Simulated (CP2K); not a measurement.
**A workflow on Si2NH5O**

We compute a structure relaxation (singlet Si2NH5O, GFN2-xTB), then energy and gradient (triplet Si2NH5O, GFN2-xTB), then a structure relaxation (triplet Si2NH5O, GFN2-xTB), then energy and forces (singlet Si2NH5O, GFN2-xTB) of H5NOSi2. 

Program for the calculation: CP2K 2026.2.

4 further runs of the same task are left out: 4 set aside as unsound or not needed.

**1. Starting point**

Si2NH5O: 9 atoms, total charge 0, spin state singlet. The coordinates come from a GFN2-xTB relaxation. The run starts from this shape.

Bond lengths: N1–Si2 1.727 Å, Si2–O3 1.738 Å, O3–Si4 1.555 Å, N1–H5 1.006 Å, N1–H6 1.011 Å, Si2–H7 1.467 Å, Si4–H8 1.447 Å, Si4–H9 1.443 Å. Angles: N1–Si2–O3 108.3°, Si2–O3–Si4 164.3°, N1–Si2–H7 103.2°, O3–Si2–H7 94.6°, Si2–N1–H5 120.5°, Si2–N1–H6 120.2°, O3–Si4–H8 118.3°, O3–Si4–H9 115.6°, H5–N1–H6 109.9°, H8–Si4–H9 122.0°.

**2. A geometry optimisation at GFN2-xTB (run 1)**

molecule.pdb

```
HETATM    1 N    MOL A   1      -1.219   1.429  -0.739  1.00  0.00           N
HETATM    2 Si   MOL A   1      -0.369   1.132   0.735  1.00  0.00          SI
HETATM    3 O    MOL A   1       0.566  -0.320   0.544  1.00  0.00           O
HETATM    4 Si   MOL A   1       1.018  -1.799   0.379  1.00  0.00          SI
HETATM    5 H    MOL A   1      -2.136   1.042  -0.887  1.00  0.00           H
HETATM    6 H    MOL A   1      -0.717   1.471  -1.616  1.00  0.00           H
HETATM    7 H    MOL A   1       0.787   2.030   0.643  1.00  0.00           H
HETATM    8 H    MOL A   1       0.276  -2.646  -0.529  1.00  0.00           H
HETATM    9 H    MOL A   1       1.793  -2.340   1.469  1.00  0.00           H
END
```

job.inp

```
&GLOBAL
   PROJECT_NAME job
   RUN_TYPE GEO_OPT
   PRINT_LEVEL LOW
&END GLOBAL

&FORCE_EVAL
   METHOD QUICKSTEP
   &DFT
      &QS
         METHOD XTB
         EPS_DEFAULT 1.0E-10
         &XTB
            GFN_TYPE TBLITE
            &TBLITE
               METHOD GFN2
            &END TBLITE
            CHECK_ATOMIC_CHARGES F
         &END XTB
      &END QS
      ! no periodic images
      &POISSON
         PERIODIC NONE
         POISSON_SOLVER ANALYTIC
      &END POISSON
      ! self-consistent field
      &SCF
         SCF_GUESS ATOMIC
         EPS_SCF 1.0E-06
         MAX_SCF 150
         ADDED_MOS 2
         &DIAGONALIZATION
            ALGORITHM STANDARD
         &END DIAGONALIZATION
         &MIXING
            METHOD DIRECT_P_MIXING
            ALPHA 0.4
         &END MIXING
         &SMEAR ON
            METHOD FERMI_DIRAC
            ELECTRONIC_TEMPERATURE [K] 300
         &END SMEAR
      &END SCF
      &PRINT
         &MOMENTS
            PERIODIC F
            REFERENCE COM
            MAX_MOMENT 1
         &END MOMENTS
         &MULLIKEN OFF
         &END MULLIKEN
         &HIRSHFELD OFF
         &END HIRSHFELD
      &END PRINT
   &END DFT
   ! atoms, cell and kinds
   &SUBSYS
      ! box in angstrom
      &CELL
         ABC 11.9 12.7 11.1
         PERIODIC NONE
      &END CELL
      &TOPOLOGY
         COORD_FILE_NAME molecule.pdb
         COORD_FILE_FORMAT PDB
         CONN_FILE_FORMAT OFF
         &CENTER_COORDINATES
         &END CENTER_COORDINATES
      &END TOPOLOGY
   &END SUBSYS
&END FORCE_EVAL

! ionic moves
&MOTION
   &GEO_OPT
      OPTIMIZER BFGS
      MAX_ITER 100
      MAX_FORCE 4.5E-04
      RMS_FORCE 3.0E-04
   &END GEO_OPT
   &PRINT
      &TRAJECTORY
         &EACH
            GEO_OPT 1
         &END EACH
      &END TRAJECTORY
      &FORCES ON
         &EACH
            GEO_OPT 1
         &END EACH
      &END FORCES
      &RESTART OFF
      &END RESTART
      &RESTART_HISTORY OFF
      &END RESTART_HISTORY
   &END PRINT
&END MOTION
```

Command:

```console
$ OMP_NUM_THREADS=1 cp2k.psmp job.inp > job.out
```

Standard output (excerpt; [...] marks lines left out):

```text
CP2K| version string:                                       CP2K version 2026.2
[...]
 GLOBAL| Method name                                                        CP2K
[...]
 GLOBAL| Run type                                                        GEO_OPT
[...]
                             - Atoms:                                          9
[...]
                             - Spherical basis functions:                     31
[...]
 Number of electrons:                                                         24
[...]
  *** SCF run converged in    40 steps ***
[...]
 ENERGY| Total FORCE_EVAL ( QS ) energy [hartree]            -13.005923535956077
[...]
 OPT| Step number                                                              0
[...]
 OPT| Total energy [hartree]                                      -13.0059235360
[...]
 OPT| Step number                                                              1
[...]
 OPT| Total energy [hartree]                                      -13.0059246017
[...]
 ***                    GEOMETRY OPTIMIZATION COMPLETED                      ***
[...]
  *** SCF run converged in     4 steps ***
[...]
  Fermi energy:                                                -0.26156563403415
[...]
 TB_DIPOLE| Moment [Debye]          0.13167161      -1.79529404       0.43625548
 TB_DIPOLE| Derivative [a.u.]       0.00000000       0.00000000       0.00000000
 ENERGY| Total FORCE_EVAL ( QS ) energy [hartree]            -13.005924601727937
[...]
```

It took 0.61 s on 1 thread of Arm Neoverse N1, shared host; peak memory 0.14 GiB.

**3. The triplet: energy and forces at GFN2-xTB (run 2)**

molecule.pdb

```
HETATM    1 N    MOL A   1       4.902   8.088   4.885  1.00  0.00           N
HETATM    2 Si   MOL A   1       5.753   7.790   6.358  1.00  0.00          SI
HETATM    3 O    MOL A   1       6.687   6.337   6.168  1.00  0.00           O
HETATM    4 Si   MOL A   1       7.140   4.859   6.002  1.00  0.00          SI
HETATM    5 H    MOL A   1       3.985   7.700   4.736  1.00  0.00           H
HETATM    6 H    MOL A   1       5.405   8.129   4.008  1.00  0.00           H
HETATM    7 H    MOL A   1       6.909   8.688   6.267  1.00  0.00           H
HETATM    8 H    MOL A   1       6.397   4.012   5.095  1.00  0.00           H
HETATM    9 H    MOL A   1       7.915   4.318   7.093  1.00  0.00           H
END
```

mol.inp

```
&global
 project mol
 run_type ENERGY_FORCE
 print_level MEDIUM
&end

&force_eval
 method QUICKSTEP
 &dft
  multiplicity 3
  lsd T
  &qs
   method XTB
   eps_default 1.0E-10
   &xtb
    gfn_type TBLITE
    &tblite
     method GFN2
    &end
    check_atomic_charges F
   &end
  &end
  &poisson
   periodic NONE
   poisson_solver ANALYTIC
  &end
  &scf
   scf_guess ATOMIC
   eps_scf 1.0E-06
   max_scf 150
   added_mos 2
   &diagonalization
    algorithm STANDARD
   &end
   &mixing
    method DIRECT_P_MIXING
    alpha 0.4
   &end
   &smear ON
    method FERMI_DIRAC
    electronic_temperature [K] 300
   &end
  &end
  &print
   &moments
    periodic F
    reference COM
    max_moment 1
   &end
   &mo ON
    energies T
    occupation_numbers T
    ndigits 6
    &each
     qs_scf 0
    &end
    add_last NUMERIC
   &end
   &hirshfeld OFF
   &end
  &end
 &end
 &subsys
  &cell
   abc 11.9 12.7 11.1
   periodic NONE
  &end
  &topology
   coord_file_name molecule.pdb
   coord_file_format PDB
   conn_file_format OFF
   &center_coordinates
   &end
  &end
 &end
 &print
  &forces ON
  &end
 &end
&end
```

Command:

```console
$ OMP_NUM_THREADS=1 cp2k.psmp mol.inp > mol.out
```

Standard output (excerpt; [...] marks lines left out):

```text
CP2K| version string:                                       CP2K version 2026.2
[...]
 GLOBAL| Method name                                                        CP2K
[...]
 GLOBAL| Run type                                                   ENERGY_FORCE
[...]
                             - Atoms:                                          9
[...]
                             - Spherical basis functions:                     31
[...]
 Number of electrons:                                                         13
[...]
  *** SCF run converged in    27 steps ***
[...]
  Fermi energy:                                                -0.26156712278738
[...]
 TB_DIPOLE| Moment [Debye]          0.13205500      -1.79281949       0.43441130
 TB_DIPOLE| Derivative [a.u.]       0.00000000       0.00000000       0.00000000
[...]
 ENERGY| Total FORCE_EVAL ( QS ) energy [hartree]            -13.005924076465348
 FORCES| Atomic forces [hartree/bohr]
 FORCES|   Atom     x               y               z               |f|
 FORCES|      1 -3.68066586E-04 -1.12809408E-04 -1.17617689E-04   4.02533098E-04
 FORCES|      2  4.69794497E-05 -3.33105793E-04 -6.20320545E-05   3.42073842E-04
 FORCES|      3 -2.17184312E-04  3.88712030E-04  5.00457679E-05   4.48074376E-04
 FORCES|      4  1.46799193E-04 -1.92568309E-04  4.66913765E-05   2.46602193E-04
 FORCES|      5  4.48186455E-04  2.17794707E-04  1.13836800E-04   5.11140342E-04
 FORCES|      6 -1.81015501E-05 -5.66819015E-05  5.10684772E-05   7.84123296E-05
 FORCES|      7  2.47796228E-05  3.76842807E-05 -1.76041351E-05   4.84152898E-05
 FORCES|      8  8.65065532E-06  7.61019050E-06  3.45114888E-05   3.63839483E-05
 FORCES|      9 -7.20429278E-05  4.33642030E-05 -9.89000318E-05   1.29814690E-04
 FORCES| Sum     1.76860479E-16 -1.03663280E-16  2.25514052E-17
 FORCES| Total atomic force                                       2.06238383E-16
[...]
```

Wall time 0.56 s (1 thread of Arm Neoverse N1, shared host); peak memory 0.14 GiB.

**4. The triplet: a geometry optimisation at GFN2-xTB (run 3)**

molecule.pdb is that of step 3.

qs.inp

```
&GLOBAL
    PROJECT_NAME qs
    RUN_TYPE GEO_OPT
    PRINT_LEVEL LOW
&END

&FORCE_EVAL
    METHOD QUICKSTEP
    &DFT
        MULTIPLICITY 3
        UNRESTRICTED_KOHN_SHAM T
        &QS
            METHOD XTB
            EPS_DEFAULT 1.0E-10
            &XTB
                GFN_TYPE TBLITE
                &TBLITE
                    METHOD GFN2
                &END
                CHECK_ATOMIC_CHARGES F
            &END
        &END
        &POISSON
            PERIODIC NONE
            POISSON_SOLVER ANALYTIC
        &END
        &SCF
            SCF_GUESS ATOMIC
            EPS_SCF 1.0E-06
            MAX_SCF 150
            ADDED_MOS 2
            &DIAGONALIZATION
                ALGORITHM STANDARD
            &END
            &MIXING
                METHOD DIRECT_P_MIXING
                ALPHA 0.4
            &END
            &SMEAR ON
                METHOD FERMI_DIRAC
                ELECTRONIC_TEMPERATURE [K] 300
            &END
        &END
        &PRINT
            &MOMENTS
                PERIODIC F
                REFERENCE COM
                MAX_MOMENT 1
            &END
            &MULLIKEN OFF
            &END
            &HIRSHFELD OFF
            &END
        &END
    &END
    &SUBSYS
        &CELL
            ABC 11.9 12.7 11.1
            PERIODIC NONE
        &END
        &TOPOLOGY
            COORD_FILE_NAME molecule.pdb
            COORD_FILE_FORMAT PDB
            CONN_FILE_FORMAT OFF
            &CENTER_COORDINATES
            &END
        &END
    &END
&END

&MOTION
    &GEO_OPT
        OPTIMIZER BFGS
        MAX_ITER 100
        MAX_FORCE 4.5E-04
        RMS_FORCE 3.0E-04
    &END
    &PRINT
        &TRAJECTORY
            &EACH
                GEO_OPT 1
            &END
        &END
        &FORCES ON
            &EACH
                GEO_OPT 1
            &END
        &END
        &RESTART OFF
        &END
        &RESTART_HISTORY OFF
        &END
    &END
&END
```

Command:

```console
$ OMP_NUM_THREADS=1 cp2k.psmp -i qs.inp -o qs.out
```

Standard output (excerpt; [...] marks lines left out):

```text
CP2K| version string:                                       CP2K version 2026.2
[...]
 GLOBAL| Method name                                                        CP2K
[...]
 GLOBAL| Run type                                                        GEO_OPT
[...]
                             - Atoms:                                          9
[...]
                             - Spherical basis functions:                     31
[...]
 Number of electrons:                                                         13
[...]
  *** SCF run converged in    27 steps ***
[...]
 ENERGY| Total FORCE_EVAL ( QS ) energy [hartree]            -13.005924076465348
[...]
 OPT| Step number                                                              0
[...]
 OPT| Total energy [hartree]                                      -13.0059240765
[...]
 *** WARNING in qs_mo_occupation.F:754 :: Fermi-Dirac smearing includes ***
 *** the last MO => Add more MOs for proper smearing.                   ***
[...]
 OPT| Step number                                                              1
[...]
 OPT| Total energy [hartree]                                      -13.0059247188
[...]
 ***                    GEOMETRY OPTIMIZATION COMPLETED                      ***
[...]
 *** WARNING in qs_mo_occupation.F:754 :: Fermi-Dirac smearing includes ***
 *** the last MO => Add more MOs for proper smearing.                   ***
[...]
  *** SCF run converged in     4 steps ***
[...]
  Fermi energy:                                                -0.26158421106231
[...]
 TB_DIPOLE| Moment [Debye]          0.13222131      -1.79317575       0.43449534
 TB_DIPOLE| Derivative [a.u.]       0.00000000       0.00000000       0.00000000
 ENERGY| Total FORCE_EVAL ( QS ) energy [hartree]            -13.005924718768172
[...]
```

It took 0.64 s on 1 thread of Arm Neoverse N1, shared host; peak memory 0.14 GiB.

**5. Energy and gradient at GFN2-xTB (run 4)**

molecule.pdb

```
HETATM    1 N    MOL A   1       4.902   8.088   4.884  1.00  0.00           N
HETATM    2 Si   MOL A   1       5.753   7.790   6.357  1.00  0.00          SI
HETATM    3 O    MOL A   1       6.687   6.337   6.168  1.00  0.00           O
HETATM    4 Si   MOL A   1       7.140   4.859   6.001  1.00  0.00          SI
HETATM    5 H    MOL A   1       3.985   7.700   4.736  1.00  0.00           H
HETATM    6 H    MOL A   1       5.405   8.129   4.007  1.00  0.00           H
HETATM    7 H    MOL A   1       6.909   8.688   6.266  1.00  0.00           H
HETATM    8 H    MOL A   1       6.397   4.012   5.095  1.00  0.00           H
HETATM    9 H    MOL A   1       7.915   4.318   7.092  1.00  0.00           H
END
```

run.inp

```
&global
   project run
   run_type ENERGY_FORCE
   print_level MEDIUM
&end global

&force_eval
   method QS
   &dft
      &qs
         method XTB
         eps_default 1.0E-10
         &xtb
            gfn_type TBLITE
            &tblite
               method GFN2
            &end tblite
            check_atomic_charges F
         &end xtb
      &end qs
      &poisson
         periodic NONE
         poisson_solver ANALYTIC
      &end poisson
      &scf
         scf_guess ATOMIC
         eps_scf 1.0E-06
         max_scf 150
         added_mos 2
         &diagonalization
            algorithm STANDARD
         &end diagonalization
         &mixing
            method DIRECT_P_MIXING
            alpha 0.4
         &end mixing
         &smear ON
            method FERMI_DIRAC
            electronic_temperature [K] 300
         &end smear
      &end scf
      &print
         &moments
            periodic F
            reference COM
            max_moment 1
         &end moments
         &mo ON
            energies T
            occupation_numbers T
            ndigits 6
            &each
               qs_scf 0
            &end each
            add_last NUMERIC
         &end mo
         &hirshfeld OFF
         &end hirshfeld
      &end print
   &end dft
   &subsys
      &cell
         abc 11.9 12.7 11.1
         periodic NONE
      &end cell
      &topology
         coord_file_name molecule.pdb
         coord_file_format PDB
         conn_file_format OFF
         &center_coordinates
         &end center_coordinates
      &end topology
   &end subsys
   &print
      &forces ON
      &end forces
   &end print
&end force_eval
```

Command:

```console
$ OMP_NUM_THREADS=1 cp2k.psmp -i run.inp -o run.out
```

Standard output (excerpt; [...] marks lines left out):

```text
CP2K| version string:                                       CP2K version 2026.2
[...]
 GLOBAL| Method name                                                        CP2K
[...]
 GLOBAL| Run type                                                   ENERGY_FORCE
[...]
                             - Atoms:                                          9
[...]
                             - Spherical basis functions:                     31
[...]
 Number of electrons:                                                         24
[...]
  *** SCF run converged in    40 steps ***
[...]
  Fermi energy:                                                -0.26157840095126
[...]
 TB_DIPOLE| Moment [Debye]          0.13058163      -1.79143002       0.43161316
 TB_DIPOLE| Derivative [a.u.]       0.00000000       0.00000000       0.00000000
[...]
 ENERGY| Total FORCE_EVAL ( QS ) energy [hartree]            -13.005924141672327
 FORCES| Atomic forces [hartree/bohr]
 FORCES|   Atom     x               y               z               |f|
 FORCES|      1 -2.44959793E-04 -8.08025316E-05 -9.02258765E-06   2.58100283E-04
 FORCES|      2  8.85488109E-05 -3.28017898E-04 -4.21150932E-05   3.42359919E-04
 FORCES|      3 -2.24522638E-04  3.60719076E-04  1.06364038E-06   4.24887983E-04
 FORCES|      4  2.67439319E-04 -8.54869101E-06  2.36627576E-04   3.57196695E-04
 FORCES|      5  3.58148971E-04  1.85828430E-04  4.97490665E-06   4.03519071E-04
 FORCES|      6 -7.64506672E-05 -8.11160037E-05  4.40134210E-05   1.19840276E-04
 FORCES|      7  2.41443538E-05  3.52250594E-05 -1.19706215E-05   4.43514420E-05
 FORCES|      8 -1.29018248E-04 -1.22569890E-04 -1.35484232E-04   2.23662834E-04
 FORCES|      9 -6.33301087E-05  3.92824488E-05 -8.80870093E-05   1.15382558E-04
 FORCES| Sum    -3.64020879E-17 -1.73919581E-16 -6.92534138E-18
 FORCES| Total atomic force                                       1.77823207E-16
[...]
```

It took 0.52 s on 1 thread of Arm Neoverse N1, shared host; peak memory 0.14 GiB.

**6. Results**

```
                                                  quantity                                   value
                  run 1, GFN2-xTB: total energy at the end                            -13.00592 Eh
run 1, GFN2-xTB: dipole moment (from atomic charges alone)                                  1.85 D
                              run 4, GFN2-xTB: HOMO energy                                -7.46 eV
                              run 4, GFN2-xTB: LUMO energy                                -6.78 eV
                            run 4, GFN2-xTB: HOMO–LUMO gap                                 0.68 eV
                 run 4, GFN2-xTB: largest force on an atom                              0.022 eV/Å
                                            triplet, run 2  no result (the spin typed was ignored)
                                            triplet, run 3  no result (the spin typed was ignored)
```

**Reading.** The dipole (run 1, GFN2-xTB) comes from point charges on the atoms alone, without atomic dipoles, so it is partial. The optimisation (run 1, GFN2-xTB) took 1 steps and changed the energy by -0.000 eV. The dipole (run 4, GFN2-xTB) comes from point charges on the atoms alone, without atomic dipoles, so it is partial. 2 of the 4 runs ended normally but are set aside, since settings or state are in doubt.
